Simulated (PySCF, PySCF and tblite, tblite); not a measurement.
# C4H8Ge: telling isomers apart by computed NMR, part 3 of 4

PySCF and tblite. Atoms count from 0.

### Step 17. GFN2-xTB relaxation, isomer D, conformer 1

Job settings and geometry (Å):

```
{"job": {"xc": "GFN2-xTB", "basis": "xTB", "kind": "relax"}, "charge": 0, "multiplicity": 1}
C     -1.701600     1.901500     0.333400
C     -1.016400     1.002900    -0.056400
C     -0.152800    -0.107700    -0.508000
C     -0.614000    -1.415000     0.101600
Ge     1.689600     0.266700    -0.024100
H     -2.328200     2.698800     0.666200
H     -0.235100    -0.170400    -1.620900
H     -0.536900    -1.374200     1.223000
H     -1.659400    -1.644500    -0.175500
H      0.023000    -2.253400    -0.253000
H      1.808200     0.376200     1.508300
H      2.129200     1.600500    -0.680900
H      2.590100    -0.880900    -0.531300
```

What it wrote:

```text
step      E/eV     max force
  0    -393.82354    1.403
  1    -393.87550    2.701
  2    -393.90936    1.328
  3    -393.93475    0.295
  4    -393.94219    0.232
  5    -393.95065    0.241
  6    -393.95304    0.157
  7    -393.95514    0.142
  8    -393.95692    0.164
  9    -393.95887    0.163
 10    -393.96002    0.106
 11    -393.96079    0.073
 12    -393.96142    0.100
 13    -393.96193    0.073
 14    -393.96215    0.039
 15    -393.96215    0.039
 16    -393.96219    0.065
 17    -393.96225    0.048
 18    -393.96231    0.028
 19    -393.96240    0.026
 20    -393.96244    0.022
 21    -393.96252    0.027
 22    -393.96259    0.023
 23    -393.96267    0.025
 24    -393.96275    0.022
 25    -393.96280    0.019
 26    -393.96285    0.017
 27    -393.96289    0.018
 28    -393.96294    0.019
 29    -393.96299    0.016
 30    -393.96303    0.016
 31    -393.96306    0.013
 32    -393.96308    0.014
 33    -393.96310    0.012
 34    -393.96312    0.013
 35    -393.96313    0.008
 36    -393.96314    0.007
 37    -393.96315    0.006
 38    -393.96315    0.007
 39    -393.96315    0.006
 40    -393.96316    0.004
```

Relaxing gained 0.140 eV and moved the atoms by 0.05 Å on average (rms).

### Step 18. Shieldings, isomer D, conformer 1: PBE0/pcSseg-1

Job settings and geometry (Å):

```
{"job": {"xc": "PBE0", "basis": "pcSseg-1", "kind": "nmr", "pop": false}, "charge": 0, "multiplicity": 1}
C     -1.709140     1.883264     0.328573
C     -1.018938     0.986636    -0.064307
C     -0.182049    -0.106354    -0.504232
C     -0.645547    -1.428723     0.107315
Ge     1.717640     0.286610    -0.029114
H     -2.326593     2.665200     0.657212
H     -0.252616    -0.168952    -1.596910
H     -0.586194    -1.385124     1.193883
H     -1.677410    -1.640869    -0.170182
H     -0.015475    -2.247047    -0.240373
H      1.890110     0.397898     1.451677
H      2.182348     1.569267    -0.641540
H      2.619476    -0.811320    -0.509729
```

What it wrote:

```text
coarse grid: 47912 points
cycle   1  E = -2233.3897617398  dE = -2.389e-01  |g| = 8.998e-01  |ddm| = 3.394e+00
cycle   2  E = -2233.3782314510  dE =  1.153e-02  |g| = 8.817e-01  |ddm| = 1.105e+00
cycle   3  E = -2233.4598118387  dE = -8.158e-02  |g| = 8.233e-02  |ddm| = 6.132e-01
cycle   4  E = -2233.4605222350  dE = -7.104e-04  |g| = 3.011e-02  |ddm| = 8.085e-02
cycle   5  E = -2233.4607055282  dE = -1.833e-04  |g| = 1.279e-02  |ddm| = 2.859e-02
cycle   6  E = -2233.4607429472  dE = -3.742e-05  |g| = 2.915e-03  |ddm| = 1.089e-02
cycle   7  E = -2233.4607450369  dE = -2.090e-06  |g| = 5.959e-04  |ddm| = 2.956e-03
final grid: 100848 points
cycle   8  E = -2233.4607634404  dE =  3.729e-08  |g| = 7.675e-04  |ddm| = 2.193e-03
cycle   9  E = -2233.4607632009  dE =  2.395e-07  |g| = 1.244e-03  |ddm| = 1.872e-03
cycle  10  E = -2233.4607635774  dE = -3.766e-07  |g| = 2.669e-04  |ddm| = 1.098e-03
cycle  11  E = -2233.4607635944  dE = -1.697e-08  |g| = 2.303e-05  |ddm| = 2.028e-04
cycle  12  E = -2233.4607635945  dE = -1.178e-10  |g| = 2.608e-06  |ddm| = 2.744e-05
converged SCF energy = -2233.4607635945

GIAO shielding tensors (ppm)
atom      isotropic    diamagn.    paramagn.     s11        s22        s33       span
  0 C      111.637     258.096    -146.459     41.426     47.479    246.005    204.579
  1 C       95.369     261.898    -166.529    -10.902     -1.934    298.943    309.845
  2 C      175.332     244.942     -69.610    166.368    174.311    185.316     18.948
  3 C      165.836     245.785     -79.949    151.617    159.411    186.479     34.861
  4 Ge    1533.712    2755.010   -1221.298   1449.493   1465.571   1686.071    236.578
  5 H       30.153      34.334      -4.181     24.928     25.049     40.483     15.555
  6 H       29.440      29.003       0.437     25.745     26.872     35.704      9.959
  7 H       30.307      29.473       0.835     26.350     28.977     35.595      9.245
  8 H       29.957      28.442       1.516     25.341     27.391     37.141     11.800
  9 H       30.486      29.486       1.000     25.256     28.735     37.468     12.212
 10 H       28.133      28.934      -0.801     22.001     23.497     38.901     16.900
 11 H       27.924      28.668      -0.744     21.306     22.910     39.555     18.249
 12 H       28.032      28.996      -0.964     21.265     22.984     39.848     18.583
```

It took 11 s on 1 thread of AMD EPYC 7B13, shared host.

This run: HOMO -7.38 eV, LUMO 0.65 eV; dipole 0.69 D.

### Step 19. Single-point energy, isomer D, conformer 1: CAM-B3LYP/def2-TZVP

Changed since step 18:

```diff
@@ -1,2 +1,2 @@
-{"job": {"xc": "PBE0", "basis": "pcSseg-1", "kind": "nmr", "pop": false}, "charge": 0, "multiplicity": 1}
+{"job": {"xc": "CAM-B3LYP", "basis": "def2-TZVP", "kind": "sp"}, "charge": 0, "multiplicity": 1}
 C     -1.709140     1.883264     0.328573
```

What it wrote:

```text
coarse grid: 47912 points
cycle   1  E = -2234.1862544944  dE = -8.425e-02  |g| = 7.155e-01  |ddm| = 3.991e+00
cycle   2  E = -2234.1946808216  dE = -8.426e-03  |g| = 7.433e-01  |ddm| = 1.024e+00
cycle   3  E = -2234.2430668800  dE = -4.839e-02  |g| = 4.174e-02  |ddm| = 4.805e-01
cycle   4  E = -2234.2432129256  dE = -1.460e-04  |g| = 2.995e-02  |ddm| = 7.890e-02
cycle   5  E = -2234.2434036984  dE = -1.908e-04  |g| = 1.084e-02  |ddm| = 3.015e-02
cycle   6  E = -2234.2434297211  dE = -2.602e-05  |g| = 1.947e-03  |ddm| = 8.600e-03
cycle   7  E = -2234.2434306521  dE = -9.310e-07  |g| = 2.664e-04  |ddm| = 3.243e-03
final grid: 100848 points
cycle   8  E = -2234.2434396491  dE = -2.441e-08  |g| = 2.301e-04  |ddm| = 3.367e-03
cycle   9  E = -2234.2434396496  dE = -4.475e-10  |g| = 2.342e-04  |ddm| = 5.420e-04
cycle  10  E = -2234.2434396618  dE = -1.221e-08  |g| = 4.639e-05  |ddm| = 1.960e-04
cycle  11  E = -2234.2434396623  dE = -5.193e-10  |g| = 1.014e-05  |ddm| = 3.738e-05
converged SCF energy = -2234.2434396623
```

Run time: 11 s. Hardware: 1 thread of AMD EPYC 7B13, shared host.

This run: HOMO -8.65 eV, LUMO 1.46 eV; dipole 0.75 D.

### Step 20. Couplings, isomer D, conformer 1: B3LYP/6-31G*+pcJ-1

Changed since step 19:

```diff
@@ -1,2 +1,2 @@
-{"job": {"xc": "CAM-B3LYP", "basis": "def2-TZVP", "kind": "sp"}, "charge": 0, "multiplicity": 1}
+{"job": {"xc": "B3LYP", "basis": {"default": "6-31G*", "H": "pcJ-1"}, "nuclei": ["H", "F", "P", "Si", "B"], "kind": "j"}, "charge": 0, "multiplicity": 1}
 C     -1.709140     1.883264     0.328573
```

What it wrote:

```text
coarse grid: 47912 points
cycle   1  E = -2233.8676549669  dE = -1.651e-01  |g| = 5.737e-01  |ddm| = 3.450e+00
cycle   2  E = -2233.8572696972  dE =  1.039e-02  |g| = 6.353e-01  |ddm| = 1.038e+00
cycle   3  E = -2233.9283289572  dE = -7.106e-02  |g| = 4.324e-02  |ddm| = 5.919e-01
cycle   4  E = -2233.9286351819  dE = -3.062e-04  |g| = 2.276e-02  |ddm| = 6.429e-02
cycle   5  E = -2233.9287275160  dE = -9.233e-05  |g| = 1.192e-02  |ddm| = 2.652e-02
cycle   6  E = -2233.9287594686  dE = -3.195e-05  |g| = 3.657e-03  |ddm| = 1.311e-02
cycle   7  E = -2233.9287630626  dE = -3.594e-06  |g| = 4.760e-04  |ddm| = 3.827e-03
final grid: 100848 points
cycle   8  E = -2233.9287768476  dE =  1.577e-08  |g| = 6.178e-04  |ddm| = 1.678e-03
cycle   9  E = -2233.9287767226  dE =  1.250e-07  |g| = 9.382e-04  |ddm| = 1.584e-03
cycle  10  E = -2233.9287769298  dE = -2.072e-07  |g| = 2.363e-04  |ddm| = 9.866e-04
cycle  11  E = -2233.9287769435  dE = -1.369e-08  |g| = 2.119e-05  |ddm| = 2.062e-04
cycle  12  E = -2233.9287769436  dE = -1.323e-10  |g| = 4.090e-06  |ddm| = 2.720e-05
converged SCF energy = -2233.9287769436

Indirect spin-spin couplings (Hz)
  i      j    bonds     total        FC       PSO       DSO        SD
  5 H    6 H    4     -4.277    -3.874     1.019    -1.422         -
  5 H    7 H    5     -0.155     0.114     0.445    -0.714         -
  5 H    8 H    5     -0.175     0.121     0.449    -0.745         -
  5 H    9 H    5     -0.700    -0.247     0.882    -1.335         -
  5 H   12 H    5     -2.304    -1.055     0.627    -1.876         -
  6 H    7 H    3     15.328    15.848     1.969    -2.490         -
  6 H    8 H    3      4.887     4.552     0.392    -0.057         -
  6 H    9 H    3      4.250     3.785     0.390     0.074         -
  6 H   10 H    3      5.313     8.222     1.179    -4.088         -
  6 H   11 H    3     -0.404     0.188     0.206    -0.798         -
  6 H   12 H    3     -0.829    -0.259     0.218    -0.787         -
  7 H    8 H    2    -14.039   -13.874     2.126    -2.291         -
  7 H    9 H    2    -13.355   -13.317     2.121    -2.159         -
  7 H   10 H    4      0.745    -0.090    -0.545     1.380         -
  7 H   11 H    4     -1.936     0.329     0.711    -2.977         -
  7 H   12 H    4     -0.657    -0.086     0.294    -0.865         -
  8 H    9 H    2    -13.426   -13.213     2.177    -2.390         -
  8 H   10 H    4     -1.064    -0.455     0.810    -1.420         -
  8 H   11 H    4      4.379     5.723     0.875    -2.219         -
  8 H   12 H    4     -1.020    -0.462     0.788    -1.346         -
  9 H   10 H    4     -0.714    -0.095     0.293    -0.912         -
  9 H   11 H    4     -1.493     0.785     0.690    -2.967         -
  9 H   12 H    4      0.836    -0.052    -0.562     1.449         -
 10 H   11 H    2      5.151     8.821     0.843    -4.513         -
 10 H   12 H    2      6.916    10.534     0.833    -4.451         -
 11 H   12 H    2      6.876    10.579     0.858    -4.561         -
```

Wall time 13 s (1 thread of AMD EPYC 7B13, shared host).

This run: HOMO -6.85 eV, LUMO 0.51 eV; dipole 0.69 D.

### Step 21. Averages, isomer D: properties at PBE0/pcSseg-1

Job settings and geometry (Å):

```
{"job": {"study": "conf", "smiles": "C#C[C@H](C)[GeH3]", "search": {"seed": 7270, "n_embed": 45, "ff_keep": 10, "window": 2.5, "nmax": 3, "temps": [250, 298.15, 350], "t_ref": 298.15, "order": 0.0005}, "level": {"nmr": {"xc": "PBE0", "basis": "pcSseg-1"}, "sp": {"xc": "CAM-B3LYP", "basis": "def2-TZVP"}, "j": {"xc": "B3LYP", "basis": {"default": "6-31G*", "H": "pcJ-1"}, "nuclei": ["H", "F", "P", "Si", "B"]}}, "kind": "conf"}, "charge": 0, "multiplicity": 1}
C     -1.709140     1.883264     0.328573
C     -1.018938     0.986636    -0.064307
C     -0.182049    -0.106354    -0.504232
C     -0.645547    -1.428723     0.107315
Ge     1.717640     0.286610    -0.029114
H     -2.326593     2.665200     0.657212
H     -0.252616    -0.168952    -1.596910
H     -0.586194    -1.385124     1.193883
H     -1.677410    -1.640869    -0.170182
H     -0.015475    -2.247047    -0.240373
H      1.890110     0.397898     1.451677
H      2.182348     1.569267    -0.641540
H      2.619476    -0.811320    -0.509729
```

What it wrote:

```text
conformer  sym    E(xTB)   E(DFT)   G(298.15 K)  weight  dipole/D
    1     C1      0.000    0.000    0.000   1.0000    0.752

mean shielding (ppm) by class
class atoms           250 K   298.15 K      350 K
  0 C  0            111.637    111.637    111.637
  1 C  1             95.369     95.369     95.369
  2 C  2            175.332    175.332    175.332
  3 C  3            165.836    165.836    165.836
  4 Ge 4           1533.711   1533.711   1533.711
  5 H  5             30.153     30.153     30.153
  6 H  6              29.44      29.44      29.44
  7 H  7,8,9          30.25      30.25      30.25
  8 H  10,11,12       28.03      28.03      28.03
```

The search (ETKDG and KDG, UFF, GFN2-xTB) embedded 45 structures, kept 1 distinct ones after the force field and 1 after xTB; 1 was carried on (window 2.5 kcal/mol at the search's own energies). Energies: CAM-B3LYP/def2-TZVP with D3(BJ).

The conformers at 298 K:

| no. | group | mirror pair | ΔE xTB | ΔE DFT | ΔG | weight (%) | μ (D) | A, B, C (GHz) |
| --- | --- | --- | --- | --- | --- | --- | --- | --- |
| 1 | C1 | no | 0.00 | 0.00 | 0.00 | 100.0 | 0.75 | 4.96, 1.99, 1.51 |

Energies in kcal/mol. ΔG holds xTB vibrations and rotation, symmetry numbers and mirror pairs.

Shifts against references run at the same level (¹³C TMS 186.9, ⁷³Ge GeMe4 1331, ¹H TMS 31.72 ppm of shielding), by class of atoms, at 298 K:

| atoms | environment | average |
| --- | --- | --- |
| C1 | alkyne carbon | 91.6 |
| C0 | terminal alkyne carbon | 75.3 |
| C3 | methyl carbon | 21.1 |
| C2 | propargylic sp3 CH bonded to Ge | 11.6 |
| H10, H11, H12 | hydrogen on a germanium bonded to C | 3.69 |
| H6 | hydrogen on a propargylic sp3 CH bonded to Ge | 2.28 |
| H5 | hydrogen on a terminal alkyne carbon | 1.56 |
| H7, H8, H9 | hydrogen on a methyl carbon | 1.47 |
| Ge4 | germanium bonded to C, 3 H | -203 |

Couplings (Hz, B3LYP/6-31G*+pcJ-1; one pair named for each class, the eight largest averages at most for each number of bonds), from conformers that hold 100 % of the weight:

| pair | bonds | average |
| --- | --- | --- |
| H7–H8 | 2 | -13.6 |
| H10–H11 | 2 | 6.3 |
| H6–H7 | 3 | 8.2 |
| H6–H10 | 3 | 1.4 |
| H5–H6 | 4 | -4.3 |

Effective distances for nuclear Overhauser effects, ⟨r⁻⁶⟩^(−1/6) as a mean over all pairs of two classes, so longer than the nearest pair where a class holds remote atoms (Å): H6···H7 2.61; H6···H10 3.27; H7···H10 3.63.

### Step 22. GFN2-xTB relaxation, isomer E, conformer 1

Job settings and geometry (Å):

```
{"job": {"xc": "GFN2-xTB", "basis": "xTB", "kind": "relax"}, "charge": 0, "multiplicity": 1}
C      2.252200    -1.006000    -0.062500
C      1.079000    -0.411000     0.008300
C     -0.069500     0.169300     0.100800
C     -0.261400     1.418400     0.907300
Ge    -1.574100    -0.568400    -0.845100
H      2.350900    -1.898500    -0.661100
H      3.093900    -0.593000     0.465500
H     -0.602700     2.242100     0.266200
H     -1.017900     1.222100     1.702100
H      0.683800     1.719500     1.411000
H     -2.113100     0.481000    -1.860200
H     -2.693700    -0.937800     0.158600
H     -1.131900    -1.837100    -1.608600
```

What it wrote:

```text
step      E/eV     max force
  0    -391.76266    1.941
  1    -391.78403    2.621
  2    -391.83350    0.518
  3    -391.86502    0.770
  4    -391.10474    9.111
  5    -391.96869    2.062
  6    -392.02801    2.372
  7    -392.21344    3.227
  8    -392.36648    2.365
  9    -392.72036    1.113
 10    -392.95710    1.798
 11    -393.11573    2.096
 12    -393.37544    1.517
 13    -393.51572    0.875
 14    -393.62645    1.060
 15    -393.70280    1.249
 16    -393.76292    1.184
 17    -393.82377    0.676
 18    -393.87265    0.689
 19    -393.89956    0.706
 20    -393.94794    0.568
 21    -393.96329    0.383
 22    -393.97546    0.264
 23    -393.98757    0.372
 24    -393.99852    0.311
 25    -394.00721    0.224
 26    -394.01099    0.153
 27    -394.01383    0.142
 28    -394.01691    0.199
 29    -394.02079    0.222
 30    -394.02395    0.133
 31    -394.02582    0.109
 32    -394.02699    0.100
 33    -394.02811    0.104
 34    -394.02920    0.086
 35    -394.03003    0.057
 36    -394.03050    0.047
 37    -394.03082    0.046
 38    -394.03127    0.064
 39    -394.03197    0.080
 40    -394.03286    0.087
 41    -394.03355    0.064
 42    -394.03389    0.052
 43    -394.03411    0.047
 44    -394.03436    0.047
 45    -394.03470    0.056
 46    -394.03505    0.044
 47    -394.03529    0.034
 48    -394.03529    0.034
 49    -394.03538    0.025
 50    -394.03552    0.021
 51    -394.03555    0.018
 52    -394.03558    0.011
 53    -394.03560    0.011
 54    -394.03562    0.026
 55    -394.03565    0.022
 56    -394.03567    0.014
 57    -394.03569    0.010
 58    -394.03570    0.011
 59    -394.03572    0.010
 60    -394.03573    0.010
 61    -394.03574    0.010
 62    -394.03576    0.012
 63    -394.03578    0.015
 64    -394.03581    0.014
 65    -394.03584    0.013
 66    -394.03586    0.013
 67    -394.03588    0.010
 68    -394.03589    0.009
 69    -394.03590    0.008
 70    -394.03591    0.007
 71    -394.03592    0.009
 72    -394.03593    0.008
 73    -394.03594    0.009
 74    -394.03595    0.007
 75    -394.03595    0.006
 76    -394.03595    0.005
 77    -394.03596    0.007
 78    -394.03596    0.007
 79    -394.03596    0.007
 80    -394.03597    0.005
 81    -394.03597    0.003
```

The energy fell by 2.273 eV, and the atoms moved 0.51 Å (root mean square).

### Step 23. Shieldings, isomer E, conformer 1: PBE0/pcSseg-1

Job settings and geometry (Å):

```
{"job": {"xc": "PBE0", "basis": "pcSseg-1", "kind": "nmr", "pop": false}, "charge": 0, "multiplicity": 1}
C      2.272039    -1.019506    -0.058171
C      1.130461    -0.411387     0.025556
C     -0.025315     0.175378     0.094336
C     -0.244981     1.479218     0.811450
Ge    -1.602415    -0.620502    -0.750885
H      2.960307    -0.828209    -0.866121
H      2.587945    -1.739492     0.680055
H     -0.618554     2.227951     0.111767
H     -0.995141     1.349644     1.592516
H      0.675721     1.843914     1.262061
H     -2.206202     0.333463    -1.737185
H     -2.663351    -0.894841     0.272027
H     -1.274904    -1.895147    -1.455134
```

What it wrote:

```text
coarse grid: 47912 points
cycle   1  E = -2233.4089775087  dE = -2.049e-01  |g| = 8.827e-01  |ddm| = 3.532e+00
cycle   2  E = -2233.3925785739  dE =  1.640e-02  |g| = 8.780e-01  |ddm| = 9.329e-01
cycle   3  E = -2233.4718976801  dE = -7.932e-02  |g| = 7.919e-02  |ddm| = 5.915e-01
cycle   4  E = -2233.4726438045  dE = -7.461e-04  |g| = 2.933e-02  |ddm| = 8.381e-02
cycle   5  E = -2233.4728448873  dE = -2.011e-04  |g| = 6.978e-03  |ddm| = 2.867e-02
cycle   6  E = -2233.4728566100  dE = -1.172e-05  |g| = 1.184e-03  |ddm| = 7.461e-03
cycle   7  E = -2233.4728569421  dE = -3.320e-07  |g| = 4.088e-04  |ddm| = 1.572e-03
final grid: 100848 points
cycle   8  E = -2233.4728723696  dE = -1.101e-08  |g| = 4.608e-04  |ddm| = 2.108e-03
cycle   9  E = -2233.4728723326  dE =  3.695e-08  |g| = 5.877e-04  |ddm| = 9.861e-04
cycle  10  E = -2233.4728724248  dE = -9.218e-08  |g| = 9.987e-05  |ddm| = 5.810e-04
cycle  11  E = -2233.4728724273  dE = -2.535e-09  |g| = 9.943e-06  |ddm| = 8.316e-05
cycle  12  E = -2233.4728724273  dE =  2.728e-12  |g| = 4.046e-06  |ddm| = 9.687e-06
converged SCF energy = -2233.4728724273

GIAO shielding tensors (ppm)
atom      isotropic    diamagn.    paramagn.     s11        s22        s33       span
  0 C      115.283     263.719    -148.436     33.221    141.804    170.824    137.603
  1 C      -33.148     259.568    -292.716    -79.751    -53.882     34.190    113.941
  2 C       98.108     265.035    -166.927     16.049    110.155    168.119    152.070
  3 C      165.150     245.515     -80.366    154.268    156.223    184.958     30.690
  4 Ge    1544.350    2754.866   -1210.516   1446.734   1496.256   1690.059    243.325
  5 H       27.113      30.541      -3.427     24.724     25.519     31.097      6.372
  6 H       27.113      30.558      -3.445     24.722     25.525     31.093      6.371
  7 H       29.798      29.393       0.405     25.245     28.411     35.737     10.491
  8 H       29.821      29.423       0.399     25.237     28.494     35.733     10.496
  9 H       29.635      29.758      -0.122     25.346     27.690     35.870     10.524
 10 H       27.811      29.049      -1.238     21.459     22.941     39.032     17.573
 11 H       27.802      29.051      -1.249     21.461     22.912     39.032     17.571
 12 H       27.872      29.091      -1.219     21.285     22.990     39.340     18.055
```

Run time: 11 s. Hardware: 1 thread of AMD EPYC 7B13, shared host.

In short: HOMO -7.35 eV, LUMO 0.15 eV; dipole 0.47 D.

### Step 24. Single-point energy, isomer E, conformer 1: CAM-B3LYP/def2-TZVP

Changed since step 23:

```diff
@@ -1,2 +1,2 @@
-{"job": {"xc": "PBE0", "basis": "pcSseg-1", "kind": "nmr", "pop": false}, "charge": 0, "multiplicity": 1}
+{"job": {"xc": "CAM-B3LYP", "basis": "def2-TZVP", "kind": "sp"}, "charge": 0, "multiplicity": 1}
 C      2.272039    -1.019506    -0.058171
```

What it wrote:

```text
coarse grid: 47912 points
cycle   1  E = -2234.2042406895  dE = -4.475e-02  |g| = 6.942e-01  |ddm| = 2.856e+00
cycle   2  E = -2234.2085796190  dE = -4.339e-03  |g| = 7.389e-01  |ddm| = 7.866e-01
cycle   3  E = -2234.2539459076  dE = -4.537e-02  |g| = 2.978e-02  |ddm| = 3.896e-01
cycle   4  E = -2234.2540840575  dE = -1.381e-04  |g| = 1.960e-02  |ddm| = 6.075e-02
cycle   5  E = -2234.2541724344  dE = -8.838e-05  |g| = 3.809e-03  |ddm| = 1.672e-02
cycle   6  E = -2234.2541755680  dE = -3.134e-06  |g| = 1.626e-03  |ddm| = 4.509e-03
final grid: 100848 points
cycle   7  E = -2234.2541736321  dE =  1.217e-07  |g| = 2.055e-03  |ddm| = 4.839e-03
cycle   8  E = -2234.2541729929  dE =  6.392e-07  |g| = 2.621e-03  |ddm| = 3.155e-03
cycle   9  E = -2234.2541746286  dE = -1.636e-06  |g| = 1.671e-04  |ddm| = 1.800e-03
cycle  10  E = -2234.2541746351  dE = -6.532e-09  |g| = 4.034e-05  |ddm| = 1.484e-04
cycle  11  E = -2234.2541746357  dE = -5.766e-10  |g| = 2.738e-05  |ddm| = 8.351e-05
converged SCF energy = -2234.2541746357
```

It took 11 s on 1 thread of AMD EPYC 7B13, shared host.

This run: HOMO -8.62 eV, LUMO 1.17 eV; dipole 0.49 D.

(Continued in part 4 of 4.)
